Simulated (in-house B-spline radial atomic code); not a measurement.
# Ra⁷³⁺: a test of the first knot

How far can the first knot be changed before the Ra⁷³⁺ run goes wrong?

The numbers are computed with in-house B-spline radial atomic code version 1 (non-relativistic LC-wPBE, spin-polarised, spherical fractional occupations, point nucleus, basis-set limit), except any that are marked as measured or tabulated.

### 1 The atom as given

```
element       : radium (Z = 88)
charge        : +73
electrons     : 15
configuration : [Ne] 3s2 3p3
Hamiltonian   : non-relativistic
nucleus       : point
```

Outer shells as boxes (Hund's rule):

[Ne] 3s2 3p3
```
[Ne] core
3s [↑↓]
3p [↑ ][↑ ][↑ ]
```

Where spins are not typed, each open shell is filled with up spins first.

A run counts as converged when the orbital gradient is under the tolerance times 88 hartree (or under the basis's noise floor) and the energy moved by less than 1e-8 hartree times the root of its size. Energy differences under 5e-05 hartree are noise.

Settings of the run:

```ini
Z = 88
electrons = 15.0
configuration = [Ne] 3s2 3p3
hamiltonian = nr
method = lc_wpbe
spin_polarised = True
knot_spacing = 0.22
spline_order = 8
gauss_points = 12
box_radius = 0.81
max_iterations = 70
damping = 0.5
damped_steps = 3
diis_vectors = 10
tolerance = 1e-08
start = Thomas-Fermi
```

From the earlier run of the reference: total energy -16447.126978 hartree. Levels, eight at most:

```
orbital  occupation  energy (eV)  <r> (bohr)
1s down           1     -97967.6     0.01718
  2s up           1     -21834.5     0.07120
2s down           1     -21825.2     0.07117
  2p up           3     -21378.8     0.06003
2p down           3     -21365.2     0.06003
  3s up           1     -9106.90      0.1663
3s down           1     -9065.66      0.1665
  3p up           3     -8931.66      0.1564
```

### 2 First knot 1.14e-06

Changes to the settings of step 1:

```diff
@@ -10,2 +10,3 @@
 box_radius = 0.81
+first_knot = 1.14e-06
 max_iterations = 70
```

Command:

```
$ python run_scf.py task.json out
```

task.json lists these runs, among others, and the program works through them in turn.

From the run's result record (rounded, not every field):

```text
status: converged
scf [iteration, energy, orbital gradient]:
  - [1, -16394.2985211, 15.1]
  - [2, -16447.0015932, 0.649]
  - [3, -16447.0985413, 0.309]
  - [4, -16447.1205135, 0.147]
  - [5, -16447.1269248, 0.00711]
  - [6, -16447.1269403, 5.66e-06]
  - [7, -16447.1269403, 5.45e-08]
energy [hartree]: {"total": -16447.1269403, "kinetic": 16446.4673364, "nuclear": -34049.610057, "coulomb": 1331.91434377, "exact_exchange": -3.38235283079, "xc": -172.516210702}
orbitals [hartree, bohr; first row names the columns]:
  - ["name", "occ", "eps", "<r>"]
  - ["1s up", 1.0, -3600.7033, 0.017184]
  - ["1s down", 1.0, -3600.2427, 0.017182]
  - ["2s up", 1.0, -802.40138, 0.071198]
  - ["2s down", 1.0, -802.06252, 0.071171]
  - ["2p up", 3.0, -785.65509, 0.060027]
  - ["2p down", 3.0, -785.15817, 0.060026]
  - ["3s up", 1.0, -334.67233, 0.16629]
  - ["3s down", 1.0, -333.15695, 0.1665]
  - ["3p up", 3.0, -328.23228, 0.15641]
sum_r [bohr^k]: {"-1": 386.9274, "1": 1.338912, "2": 0.1860736}
energy_minus_base [hartree]: 3.81205391e-05
```

It took 0.2 s on 1 thread, shared host.

energy_minus_base is the energy less that of the reference run.

### 3 First knot 1.14e-05

Changes to the settings of step 2:

```diff
@@ -10,3 +10,3 @@
 box_radius = 0.81
-first_knot = 1.14e-06
+first_knot = 1.14e-05
 max_iterations = 70
```

Results of the run:

```text
status: converged
scf [iteration, energy, orbital gradient]:
  - [1, -16394.3066969, 15.0]
  - [2, -16447.0015829, 0.642]
  - [3, -16447.0985879, 0.305]
  - [4, -16447.1205575, 0.145]
  - [5, -16447.1269679, 0.00702]
  - [6, -16447.1269834, 6.07e-06]
  - [7, -16447.1269834, 4.75e-08]
energy [hartree]: {"total": -16447.1269834, "kinetic": 16446.4673181, "nuclear": -34049.6100382, "coulomb": 1331.91434278, "exact_exchange": -3.38235283084, "xc": -172.516253317}
orbitals [hartree, bohr; first row names the columns]:
  - ["name", "occ", "eps", "<r>"]
  - ["1s up", 1.0, -3600.7033, 0.017184]
  - ["1s down", 1.0, -3600.2427, 0.017182]
  - ["2s up", 1.0, -802.40138, 0.071198]
  - ["2s down", 1.0, -802.06253, 0.071171]
  - ["2p up", 3.0, -785.65509, 0.060027]
  - ["2p down", 3.0, -785.15818, 0.060026]
  - ["3s up", 1.0, -334.67233, 0.16629]
  - ["3s down", 1.0, -333.15695, 0.1665]
  - ["3p up", 3.0, -328.23228, 0.15641]
sum_r [bohr^k]: {"-1": 386.9274, "1": 1.338912, "2": 0.1860736}
energy_minus_base [hartree]: -5.03438787e-06
```

It took 0.16 s on 1 thread, shared host.

### 4 First knot 0.000114

Changes to the settings of step 3:

```diff
@@ -10,3 +10,3 @@
 box_radius = 0.81
-first_knot = 1.14e-05
+first_knot = 0.000114
 max_iterations = 70
```

Results of the run:

```text
status: converged
scf [iteration, energy, orbital gradient]:
  - [1, -16394.3030414, 15.0]
  - [2, -16447.001623, 0.651]
  - [3, -16447.0985632, 0.31]
  - [4, -16447.1205335, 0.147]
  - [5, -16447.1269767, 0.00713]
  - [6, -16447.1269922, 5.43e-06]
  - [7, -16447.1269922, 5.43e-08]
energy [hartree]: {"total": -16447.1269922, "kinetic": 16446.4672816, "nuclear": -34049.6099991, "coulomb": 1331.91434113, "exact_exchange": -3.38235283083, "xc": -172.51626294}
orbitals [hartree, bohr; first row names the columns]:
  - ["name", "occ", "eps", "<r>"]
  - ["1s up", 1.0, -3600.7033, 0.017184]
  - ["1s down", 1.0, -3600.2427, 0.017182]
  - ["2s up", 1.0, -802.40139, 0.071198]
  - ["2s down", 1.0, -802.06253, 0.071171]
  - ["2p up", 3.0, -785.65509, 0.060027]
  - ["2p down", 3.0, -785.15818, 0.060026]
  - ["3s up", 1.0, -334.67233, 0.16629]
  - ["3s down", 1.0, -333.15696, 0.1665]
  - ["3p up", 3.0, -328.23229, 0.15641]
sum_r [bohr^k]: {"-1": 386.9274, "1": 1.338912, "2": 0.1860736}
energy_minus_base [hartree]: -1.37885072e-05
```

Run time: 0.12 s. Hardware: 1 thread, shared host.

### 5 First knot 0.00114

Changes to the settings of step 4:

```diff
@@ -10,3 +10,3 @@
 box_radius = 0.81
-first_knot = 0.000114
+first_knot = 0.00114
 max_iterations = 70
```

Results of the run:

```text
status: converged
scf [iteration, energy, orbital gradient]:
  - [1, -16394.3027468, 15.0]
  - [2, -16447.0016389, 0.638]
  - [3, -16447.0985821, 0.303]
  - [4, -16447.1205532, 0.144]
  - [5, -16447.1269641, 0.00696]
  - [6, -16447.1269796, 6.18e-06]
  - [7, -16447.1269796, 4.6e-08]
energy [hartree]: {"total": -16447.1269796, "kinetic": 16446.4672992, "nuclear": -34049.6100176, "coulomb": 1331.91434025, "exact_exchange": -3.38235283083, "xc": -172.516248701}
orbitals [hartree, bohr; first row names the columns]:
  - ["name", "occ", "eps", "<r>"]
  - ["1s up", 1.0, -3600.7033, 0.017184]
  - ["1s down", 1.0, -3600.2427, 0.017182]
  - ["2s up", 1.0, -802.40138, 0.071198]
  - ["2s down", 1.0, -802.06253, 0.071171]
  - ["2p up", 3.0, -785.65509, 0.060027]
  - ["2p down", 3.0, -785.15817, 0.060026]
  - ["3s up", 1.0, -334.67234, 0.16629]
  - ["3s down", 1.0, -333.15695, 0.1665]
  - ["3p up", 3.0, -328.23229, 0.15641]
sum_r [bohr^k]: {"-1": 386.9274, "1": 1.338912, "2": 0.1860736}
energy_minus_base [hartree]: -1.21111589e-06
```

Wall time 0.09 s (1 thread, shared host).

### 6 First knot 0.00341

Changes to the settings of step 5:

```diff
@@ -10,3 +10,3 @@
 box_radius = 0.81
-first_knot = 0.00114
+first_knot = 0.00341
 max_iterations = 70
```

Results of the run:

```text
status: converged
scf [iteration, energy, orbital gradient]:
  - [1, -16394.3061718, 15.0]
  - [2, -16447.0016292, 0.636]
  - [3, -16447.0985501, 0.303]
  - [4, -16447.1205199, 0.144]
  - [5, -16447.1269304, 0.00695]
  - [6, -16447.1269459, 6.19e-06]
  - [7, -16447.1269459, 4.54e-08]
energy [hartree]: {"total": -16447.1269459, "kinetic": 16446.4673522, "nuclear": -34049.6100732, "coulomb": 1331.91434313, "exact_exchange": -3.38235283081, "xc": -172.516215219}
orbitals [hartree, bohr; first row names the columns]:
  - ["name", "occ", "eps", "<r>"]
  - ["1s up", 1.0, -3600.7033, 0.017184]
  - ["1s down", 1.0, -3600.2427, 0.017182]
  - ["2s up", 1.0, -802.40138, 0.071198]
  - ["2s down", 1.0, -802.06252, 0.071171]
  - ["2p up", 3.0, -785.65509, 0.060027]
  - ["2p down", 3.0, -785.15817, 0.060026]
  - ["3s up", 1.0, -334.67234, 0.16629]
  - ["3s down", 1.0, -333.15695, 0.1665]
  - ["3p up", 3.0, -328.23229, 0.15641]
sum_r [bohr^k]: {"-1": 386.9274, "1": 1.338912, "2": 0.1860736}
energy_minus_base [hartree]: 3.24924549e-05
```

Run time: 0.08 s. Hardware: 1 thread, shared host.

### 7 First knot 0.0114

Changes to the settings of step 6:

```diff
@@ -10,3 +10,3 @@
 box_radius = 0.81
-first_knot = 0.00341
+first_knot = 0.0114
 max_iterations = 70
```

Results of the run:

```text
status: converged
scf [iteration, energy, orbital gradient]:
  - [1, -16394.3066573, 15.2]
  - [2, -16447.0016381, 0.659]
  - [3, -16447.0985718, 0.314]
  - [4, -16447.1205407, 0.149]
  - [5, -16447.126951, 0.00722]
  - [6, -16447.1269665, 5.17e-06]
  - [7, -16447.1269665, 5.54e-08]
energy [hartree]: {"total": -16447.1269665, "kinetic": 16446.4673204, "nuclear": -34049.6100394, "coulomb": 1331.91434333, "exact_exchange": -3.38235283082, "xc": -172.516238052}
orbitals [hartree, bohr; first row names the columns]:
  - ["name", "occ", "eps", "<r>"]
  - ["1s up", 1.0, -3600.7033, 0.017184]
  - ["1s down", 1.0, -3600.2427, 0.017182]
  - ["2s up", 1.0, -802.40139, 0.071198]
  - ["2s down", 1.0, -802.06253, 0.071171]
  - ["2p up", 3.0, -785.65509, 0.060027]
  - ["2p down", 3.0, -785.15818, 0.060026]
  - ["3s up", 1.0, -334.67233, 0.16629]
  - ["3s down", 1.0, -333.15695, 0.1665]
  - ["3p up", 3.0, -328.23228, 0.15641]
sum_r [bohr^k]: {"-1": 386.9274, "1": 1.338912, "2": 0.1860736}
energy_minus_base [hartree]: 1.18539865e-05
```

Wall time 0.07 s (1 thread, shared host).

### 8 First knot 0.0341

Changes to the settings of step 7:

```diff
@@ -10,3 +10,3 @@
 box_radius = 0.81
-first_knot = 0.0114
+first_knot = 0.0341
 max_iterations = 70
```

Results of the run:

```text
status: converged
scf [iteration, energy, orbital gradient]:
  - [1, -16394.3608348, 20.3]
  - [2, -16446.9861801, 0.853]
  - [3, -16447.0829921, 0.406]
  - [4, -16447.1049334, 0.193]
  - [5, -16447.1113486, 0.00926]
  - [6, -16447.111364, 5.02e-06]
  - [7, -16447.111364, 5.44e-08]
energy [hartree]: {"total": -16447.111364, "kinetic": 16446.2804776, "nuclear": -34049.4088889, "coulomb": 1331.91691222, "exact_exchange": -3.38235283045, "xc": -172.517512149}
orbitals [hartree, bohr; first row names the columns]:
  - ["name", "occ", "eps", "<r>"]
  - ["1s up", 1.0, -3600.6947, 0.017184]
  - ["1s down", 1.0, -3600.2342, 0.017182]
  - ["2s up", 1.0, -802.4012, 0.071198]
  - ["2s down", 1.0, -802.06233, 0.071171]
  - ["2p up", 3.0, -785.65509, 0.060027]
  - ["2p down", 3.0, -785.15811, 0.060026]
  - ["3s up", 1.0, -334.67228, 0.16629]
  - ["3s down", 1.0, -333.15691, 0.1665]
  - ["3p up", 3.0, -328.23228, 0.15641]
sum_r [bohr^k]: {"-1": 386.9251, "1": 1.338912, "2": 0.1860736}
energy_minus_base [hartree]: 0.0156143677
```

Run time: 0.06 s. Hardware: 1 thread, shared host.

### 9 What each setting did

| run | outcome | iterations | energy less the reference (hartree) |
| --- | --- | --- | --- |
| reference | converged | 7 | 0 |
| first knot 1.14e-06 | converged | 7 | below noise |
| first knot 1.14e-05 | converged | 7 | below noise |
| first knot 0.000114 | converged | 7 | below noise |
| first knot 0.00114 | converged | 7 | below noise |
| first knot 0.00341 | converged | 7 | below noise |
| first knot 0.0114 | converged | 7 | below noise |
| first knot 0.0341 | converged | 7 | +0.0156 |

**Reading.** Of 7 changed inputs, 6 gave the reference energy within 5e-05 hartree and 1 converged to another value. The worst converged miss is +0.0156 hartree (first knot 0.0341): the first knot lies too far out to describe the region near the nucleus.
